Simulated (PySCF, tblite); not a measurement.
# C28H14: electronic excitations, NMR shifts, part 2 of 2

tblite 0.8.0 and PySCF 2.14.0. Atoms count from 0. The steps go on from the part before.

## 5. NMR shifts: GIAO KT3/pcSseg-1

What the job is given:

```
{"job": {"kind": "nmr", "xc": "KT3", "basis": "pcSseg-1", "pop": false}, "charge": 0, "multiplicity": 1}
C     -3.903353    -2.439446     0.406647
C     -2.818127    -3.247456     0.229440
C     -1.529413    -2.686006     0.084544
C     -0.412010    -3.496164    -0.096890
C      0.864065    -2.958862    -0.241908
C      1.988250    -3.795032    -0.425392
C      3.232447    -3.252796    -0.564775
C      3.409461    -1.867286    -0.527244
C      2.346296    -0.998745    -0.349895
C      2.516196     0.445590    -0.310888
C      3.752880     1.051827    -0.448281
C      3.902755     2.440295    -0.408411
C      2.817408     3.247793    -0.230921
C      1.529013     2.686942    -0.084370
C      0.411653     3.497219     0.096770
C     -0.864186     2.959512     0.241854
C     -1.988378     3.795556     0.425679
C     -3.232948     3.253694     0.565690
C     -3.409713     1.868030     0.529480
C     -2.346096     0.999786     0.352702
C     -2.515849    -0.444656     0.313541
C     -3.753052    -1.050820     0.448811
C     -1.370161    -1.268460     0.126640
C     -0.083279    -0.711611    -0.017778
C      1.039639    -1.543261    -0.202196
C      0.084083     0.712449     0.020065
C     -1.039076     1.543838     0.204619
C      1.370563     1.269513    -0.125178
H     -4.889699    -2.865953     0.518214
H     -2.920207    -4.322446     0.195754
H     -0.538570    -4.569467    -0.127472
H      1.837734    -4.864345    -0.452907
H      4.093842    -3.889594    -0.705382
H      4.412765    -1.490443    -0.641632
H      4.641952     0.459640    -0.591523
H      4.888931     2.866537    -0.521091
H      2.919665     4.322324    -0.198667
H      0.537923     4.570590     0.125084
H     -1.837966     4.864864     0.450152
H     -4.094395     3.890549     0.706029
H     -4.412838     1.490578     0.646252
H     -4.642375    -0.458361     0.591457
```

Method: GIAO KT3/pcSseg-1 NMR shielding, non-relativistic, gas phase.

What it wrote:

```text
start: PBE on a coarse grid of 36579 points
cycle   1  E = -1073.6053361410  dE =  5.239e+00  |g| = 8.159e-01  |ddm| = 1.179e+01
cycle   2  E = -1073.5280466419  dE =  7.729e-02  |g| = 9.886e-01  |ddm| = 5.396e+00
cycle   3  E = -1073.7805529927  dE = -2.525e-01  |g| = 2.653e-01  |ddm| = 3.420e+00
cycle   4  E = -1073.7946561066  dE = -1.410e-02  |g| = 1.353e-01  |ddm| = 5.143e-01
cycle   5  E = -1073.8001531986  dE = -5.497e-03  |g| = 3.406e-02  |ddm| = 3.938e-01
cycle   6  E = -1073.8003618446  dE = -2.086e-04  |g| = 1.772e-02  |ddm| = 6.404e-02
cycle   7  E = -1073.8002955954  dE =  6.625e-05  |g| = 2.062e-02  |ddm| = 5.987e-02
cycle   8  E = -1073.8004696833  dE = -1.741e-04  |g| = 5.327e-03  |ddm| = 4.065e-02
final grid: 341758 points
cycle   9  E = -1093.3457523193  dE = -6.393e-02  |g| = 3.162e-02  |ddm| = 3.122e+00
cycle  10  E = -1093.3399680422  dE =  5.784e-03  |g| = 1.166e-01  |ddm| = 2.886e-01
cycle  11  E = -1093.3457236532  dE = -5.756e-03  |g| = 2.893e-02  |ddm| = 2.512e-01
cycle  12  E = -1093.3459890167  dE = -2.654e-04  |g| = 1.799e-02  |ddm| = 8.125e-02
cycle  13  E = -1093.3460918402  dE = -1.028e-04  |g| = 2.971e-03  |ddm| = 2.822e-02
cycle  14  E = -1093.3460933629  dE = -1.523e-06  |g| = 1.692e-03  |ddm| = 6.821e-03
cycle  15  E = -1093.3460937601  dE = -3.972e-07  |g| = 7.389e-04  |ddm| = 3.643e-03
cycle  16  E = -1093.3460939044  dE = -1.443e-07  |g| = 1.261e-04  |ddm| = 1.438e-03
cycle  17  E = -1093.3460958159  dE = -1.912e-06  |g| = 6.757e-05  |ddm| = 1.657e-03
converged SCF energy = -1093.3460958159

GIAO shielding tensors (ppm)
atom      isotropic    diamagn.    paramagn.     s11        s22        s33       span
  0 C       63.696     254.244    -190.548    -33.964     56.762    168.290    202.254
  1 C       62.015     242.348    -180.334    -24.724     58.247    152.521    177.245
  2 C       58.433     252.932    -194.499     -9.369      5.145    179.524    188.893
  3 C       63.339     249.839    -186.500     -7.990     59.758    138.249    146.239
  4 C       58.462     252.905    -194.443     -9.300      5.154    179.533    188.833
  5 C       62.056     242.324    -180.268    -24.637     58.218    152.588    177.225
  6 C       63.737     254.232    -190.495    -33.897     56.807    168.301    202.198
  7 C       71.130     235.632    -164.502    -16.370     59.159    170.601    186.971
  8 C       59.090     247.782    -188.691    -16.886     29.021    165.136    182.022
  9 C       59.115     247.776    -188.660    -16.826     29.035    165.137    181.963
 10 C       71.157     235.641    -164.485    -16.348     59.183    170.635    186.983
 11 C       63.742     254.249    -190.506    -33.941     56.842    168.326    202.268
 12 C       62.086     242.304    -180.217    -24.612     58.221    152.650    177.262
 13 C       58.492     252.884    -194.392     -9.279      5.180    179.574    188.852
 14 C       63.368     249.853    -186.485     -7.954     59.797    138.260    146.214
 15 C       58.456     252.902    -194.446     -9.305      5.120    179.553    188.859
 16 C       62.037     242.297    -180.260    -24.653     58.192    152.573    177.226
 17 C       63.709     254.253    -190.544    -33.931     56.762    168.295    202.226
 18 C       71.103     235.617    -164.514    -16.414     59.166    170.557    186.971
 19 C       59.064     247.806    -188.741    -16.860     28.950    165.102    181.962
 20 C       59.057     247.795    -188.738    -16.865     28.925    165.110    181.974
 21 C       71.122     235.637    -164.515    -16.374     59.179    170.560    186.934
 22 C       66.064     243.487    -177.423      6.018     12.481    179.692    173.674
 23 C       64.883     242.838    -177.955      3.796     21.418    169.435    165.638
 24 C       66.089     243.478    -177.389      6.004     12.520    179.742    173.738
 25 C       64.886     242.861    -177.975      3.827     21.396    169.434    165.607
 26 C       66.082     243.412    -177.330      6.045     12.482    179.719    173.674
 27 C       66.109     243.470    -177.361      6.033     12.534    179.760    173.728
 28 H       24.352      27.063      -2.711     20.228     25.909     26.920      6.692
 29 H       24.355      32.069      -7.713     19.943     24.977     28.146      8.204
 30 H       24.255      36.549     -12.295     18.904     24.854     29.007     10.103
 31 H       24.360      32.066      -7.707     19.944     24.985     28.150      8.207
 32 H       24.352      27.062      -2.710     20.225     25.914     26.918      6.694
 33 H       23.533      38.665     -15.132     16.939     24.672     28.989     12.050
 34 H       23.535      38.657     -15.122     16.940     24.674     28.991     12.051
 35 H       24.354      27.072      -2.718     20.229     25.911     26.922      6.692
 36 H       24.366      32.074      -7.708     19.949     24.989     28.160      8.211
 37 H       24.255      36.551     -12.296     18.907     24.854     29.004     10.098
 38 H       24.361      32.064      -7.703     19.944     24.984     28.156      8.212
 39 H       24.350      27.061      -2.711     20.227     25.909     26.914      6.687
 40 H       23.525      38.644     -15.119     16.930     24.665     28.982     12.052
 41 H       23.527      38.639     -15.112     16.930     24.668     28.984     12.054
```

Wall time 41 s (2 threads of Intel Xeon 6975P-C, shared host); peak memory 1.3 GiB.

Shifts follow as δ = σ(reference) − σ, with reference shieldings (ppm) from runs at the same level and on the same kind of geometry: 1H TMS 31.76, 13C TMS 184.7. The references are single molecules in the gas phase. Atoms listed in one row are averaged.

```csv
atoms,environment,σ (ppm),δ (ppm)
"C2, C4, C13, C15",ring-fusion aromatic carbon,58.5,126.3
"C8, C9, C19, C20",ring-fusion aromatic carbon,59.1,125.6
"C1, C5, C12, C16",aromatic CH,62.0,122.7
"C3, C14",aromatic CH,63.4,121.4
"C0, C6, C11, C17",aromatic CH,63.7,121.0
"C23, C25",ring-fusion aromatic carbon,64.9,119.8
"C22, C24, C26, C27",ring-fusion aromatic carbon,66.1,118.6
"C7, C10, C18, C21",aromatic CH,71.1,113.6
"H33, H34, H40, H41",hydrogen on an aromatic CH,23.53,8.23
"H30, H37",hydrogen on an aromatic CH,24.25,7.51
"H28, H32, H35, H39",hydrogen on an aromatic CH,24.35,7.41
"H29, H31, H36, H38",hydrogen on an aromatic CH,24.36,7.40
```

Ring of atoms C0, C1, C2, C20, C21, C22: NICS(0) -4.2, NICS(1) -7.6, NICS(1)zz -16.1 ppm (means of both faces).

Ring of atoms C2, C3, C4, C22, C23, C24: NICS(0) -4.2, NICS(1) -7.6, NICS(1)zz -15.1 ppm (means of both faces).

Ring of atoms C8, C9, C23, C24, C25, C27: NICS(0) 7.1, NICS(1) 1.4, NICS(1)zz 12.4 ppm (means of both faces).

## 6. What came out

What follows sums up all 2 parts.

```
                                                              quantity                                                       value
                             strongest single infrared mode (GFN2-xTB)                                       3085 cm⁻¹, 232 km/mol
                                          zero-point energy (GFN2-xTB)                                              197.8 kcal/mol
                                        lowest singlet (PBE0/def2-SVP)                                 1.79 eV (693 nm), f = 0.256
                                                        lowest triplet                                                     0.70 eV
                                 surface potential, least and greatest                                          -0.60 V and 1.01 V
13C shifts against TMS (KT3/pcSseg-1, means over atoms taken as alike)  126.3, 125.6, 122.7, 121.4, 121.0, 119.8, 118.6, 113.6 ppm
 1H shifts against TMS (KT3/pcSseg-1, means over atoms taken as alike)                                  8.23, 7.51, 7.41, 7.40 ppm
```

**Reading.** All 120 modes are real, so the xTB geometry is a minimum. GFN2-xTB is a fitted tight-binding method: band positions and strengths are rough. Its intensities can rank the bands wrongly. The first singlet state (HOMO→LUMO 0.99) lies at 1.79 eV and is bright. State 1 absorbs in the visible (693 nm). The lowest triplet lies 1.09 eV below the lowest singlet (triplets in Tamm-Dancoff, singlets in full TDDFT). At KT3/pcSseg-1: The widest tensor belongs to C0, C6, C11, C17: span 202 ppm, with a paramagnetic part of -191 ppm. NICS(1)zz of -16 ppm above the planar ring from C0 marks a diatropic (aromatic) ring current. NICS(1)zz of -15 ppm above the planar ring from C2 marks a diatropic (aromatic) ring current.
